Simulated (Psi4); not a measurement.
# GaNH3 (SMILES [NH2][GaH]) at UOMP2/def2-TZVP (density fitting for correlation)

What is the vertical ionisation energy of GaNH3 at UOMP2/def2-TZVP (density fitting for correlation)? 

Program for the calculation: Psi4 1.11.

1 further run of the same task is left out (set aside as unsound or not needed).

## (1) Starting point

GaNH3: 5 atoms, total charge 0, spin state doublet. SMILES: `[NH2][GaH]`. The shape is that of a PBE0-D4/def2-TZVP optimisation. This is one conformer, not always the lowest.

Bond lengths: N1–Ga2 1.825 Å, N1–H3 1.008 Å, N1–H4 1.006 Å, Ga2–H5 1.594 Å. Angles: N1–Ga2–H5 116.9°, Ga2–N1–H3 123.8°, Ga2–N1–H4 124.3°, H3–N1–H4 111.9°.

## (2) A single-point energy at UOMP2/def2-TZVP (density fitting for correlation)

The input, calc.in:

```
memory 2200 mb

molecule mol {
  0 2
  N     -0.40043297    -1.29257267     0.12226528
  Ga     1.54107165     1.47946658     0.78801579
  H     -1.78919269    -1.32526493    -1.18126780
  H     -0.21769645    -2.96554721     1.00533430
  H      0.96035882     3.96445644    -0.81277121
  units au
  symmetry c1
}

set globals {
  basis           def2-TZVP
  reference       uhf
  puream          true
  e_convergence   1e-09
  d_convergence   1e-08
  scf_type        pk
  num_frozen_docc 10
  maxiter         100
}

energy("omp2")
```

Started as:

```bash
$ psi4 calc.in calc.out -n 1
```

calc.out:

```text
[...]
  Running in c1 symmetry.
[...]
  Nuclear repulsion =   95.419926978700360
[...]
  Multiplicity = 2
[...]
  Nalpha       = 21
  Nbeta        = 20
[...]
    Number of basis functions: 97
[...]
   @UHF iter   1: -1977.82983055128921   -2.97228e+00   3.04336e-02 ADIIS/DIIS
[...]
   @UHF iter  16: -1979.45104838722705   -4.32010e-12   4.34961e-09 DIIS
[...]
   @S^2 Observed:                7.568445865E-01
[...]
    Orbital Energies [Eh]
    ---------------------
    Alpha Occupied:
       1A   -378.804581     2A    -48.156026     3A    -42.484211
       4A    -42.483295     5A    -42.481006     6A    -15.528072
       7A     -6.386565     8A     -4.480291     9A     -4.478729
      10A     -4.473244    11A     -1.200811    12A     -1.190101
      13A     -1.190035    14A     -1.187609    15A     -1.183783
      16A     -1.090366    17A     -0.639561    18A     -0.609119
      19A     -0.476836    20A     -0.391121    21A     -0.303058
    Alpha Virtual:
      22A      0.058121    23A      0.114634    24A      0.171062
      25A      0.196181    26A      0.212127    27A      0.277450
[...]
  @UHF Final Energy: -1979.45104838722705
   => Energetics <=
    Nuclear Repulsion Energy =             95.4199269787003601
    One-Electron Energy =               -2951.7071350818300743
    Two-Electron Energy =                 876.8361597159024541
    Total Energy =                      -1979.4510483872272744
  UHF NO Occupations:
  HONO-2 :   19  A 1.9994337
  HONO-1 :   20  A 1.9974908
[...]
 Multipole Moments:
 ------------------------------------------------------------------------------------
     Multipole            Electronic (a.u.)      Nuclear  (a.u.)        Total (a.u.)
 ------------------------------------------------------------------------------------
 L = 1.  Multiply by 2.5417464519 to convert [e a0] to [Debye]
 Dipole X            :          3.4690722           -3.5661113           -0.0970391
 Dipole Y            :          3.0537139           -3.3622894           -0.3085755
 Dipole Z            :          1.9926385           -1.9542468            0.0383917
 Magnitude           :                                                    0.3257443
[...]
	Warning: cc_lambda option is changed to TRUE
	For this residual convergence, default PCG convergence is:     1.00e-07
[...]
	DF-SCS-MP2 Total Energy (a.u.)     : -1979.85377550808289
	DF-SOS-MP2 Total Energy (a.u.)     : -1979.84555465206836
[...]
	DF-SCS-OMP2 Total Energy (a.u.)    : -1979.86217760468708
	DF-SOS-OMP2 Total Energy (a.u.)    : -1979.82012911839888
	DF-SCS(N)-OMP2 Total Energy (a.u.) : -1979.66226465213572
[...]
	DF-OMP2 Total Energy (a.u.)        : -1979.88296116678066
[...]
```

It took 3.3 min on 1 thread of AMD EPYC 7R43 (Zen 3), shared host; peak memory 0.39 GiB.

## (3) The singlet cation

The input, calc.inp:

```
memory 2200 MB

molecule molecule1 {
  1 1
  N     -0.211900    -0.684000     0.064700
  Ga     0.815500     0.782900     0.417000
  H     -0.946800    -0.701300    -0.625100
  H     -0.115200    -1.569300     0.532000
  H      0.508200     2.097900    -0.430100
  units angstrom
  symmetry c1
}

set {
  basis def2-TZVP
  reference rhf
  puream true
  e_convergence 1e-09
  d_convergence 1e-08
  scf_type pk
  num_frozen_docc 10
}

e, wfn = energy('omp2', return_wfn=True)
```

Started as:

```bash
$ psi4 -i calc.inp -o calc.out -n 1
```

calc.out:

```text
[...]
  Running in c1 symmetry.
[...]
  Nuclear repulsion =   95.419926874908640
[...]
  Multiplicity = 1
[...]
  Nalpha       = 20
  Nbeta        = 20
[...]
    Number of basis functions: 97
[...]
   @RHF iter   1: -1977.78683400196041   -2.92928e+00   2.93081e-02 DIIS/ADIIS
[...]
   @RHF iter  12: -1979.16984120902953   -5.00222e-12   4.35419e-09 DIIS
[...]
    Orbital Energies [Eh]
    ---------------------
    Doubly Occupied:
       1A   -379.115009     2A    -48.464644     3A    -42.793364
       4A    -42.792728     5A    -42.789304     6A    -15.754824
       7A     -6.692797     8A     -4.786405     9A     -4.786361
      10A     -4.779401    11A     -1.500741    12A     -1.500055
      13A     -1.498798    14A     -1.491070    15A     -1.489525
      16A     -1.310565    17A     -0.851825    18A     -0.826749
      19A     -0.699578    20A     -0.609634
[...]
  @RHF Final Energy: -1979.16984120902953
   => Energetics <=
    Nuclear Repulsion Energy =             95.4199268749086400
    One-Electron Energy =               -2940.1127851017072317
    Two-Electron Energy =                 865.5230170177691207
    Total Energy =                      -1979.1698412090295278
[...]
 Multipole Moments:
 ------------------------------------------------------------------------------------
     Multipole            Electronic (a.u.)      Nuclear  (a.u.)        Total (a.u.)
 ------------------------------------------------------------------------------------
 L = 1.  Multiply by 2.5417464519 to convert [e a0] to [Debye]
 Dipole X            :          4.1398378           -3.5661113            0.5737265
 Dipole Y            :          3.4436369           -3.3622894            0.0813474
 Dipole Z            :          2.4633192           -1.9542468            0.5090724
 Magnitude           :                                                    0.7713198
[...]
	Warning: cc_lambda option is changed to TRUE
	For this residual convergence, default PCG convergence is:     1.00e-07
[...]
	DF-MP2 Total Energy (a.u.)         : -1979.58255338700542
[...]
	DF-MP2 Total Energy (a.u.)         : -1979.59388497329496
[...]
	DF-OMP2 Total Energy (a.u.)        : -1979.59388497324608
[...]
```

Run time: 66 s. Hardware: 1 thread of AMD EPYC 7R43 (Zen 3), shared host; peak memory 0.38 GiB.

## (4) Summary of results

Level: UOMP2/def2-TZVP (density fitting for correlation), 10 core orbitals frozen.

| quantity | value |
| --- | --- |
| doublet GaNH3: total energy | -1979.88296 Eh |
| doublet GaNH3: HOMO energy (Hartree–Fock orbitals) (highest over α and β) | -8.25 eV |
| doublet GaNH3: LUMO energy (Hartree–Fock orbitals) (lowest over α and β) | 1.24 eV |
| doublet GaNH3: correlation energy (10 core orbitals frozen) | -431.9 mEh |
| doublet GaNH3: ⟨S²⟩ of the reference determinant | 0.757 |
| singlet cation: total energy | -1979.59388 Eh |
| singlet cation: HOMO energy (Hartree–Fock orbitals) | -16.59 eV |
| singlet cation: LUMO energy (Hartree–Fock orbitals) | -7.05 eV |
| singlet cation: HOMO–LUMO gap (Hartree–Fock orbitals) | 9.54 eV |
| singlet cation: correlation energy (10 core orbitals frozen) | -424.0 mEh |
| vertical ionisation energy (to the singlet cation) | 7.866 eV |

In words: Removing an electron at fixed nuclei costs 7.87 eV (759 kJ/mol). Only the singlet of the ionised species was computed; a triplet could lie lower.
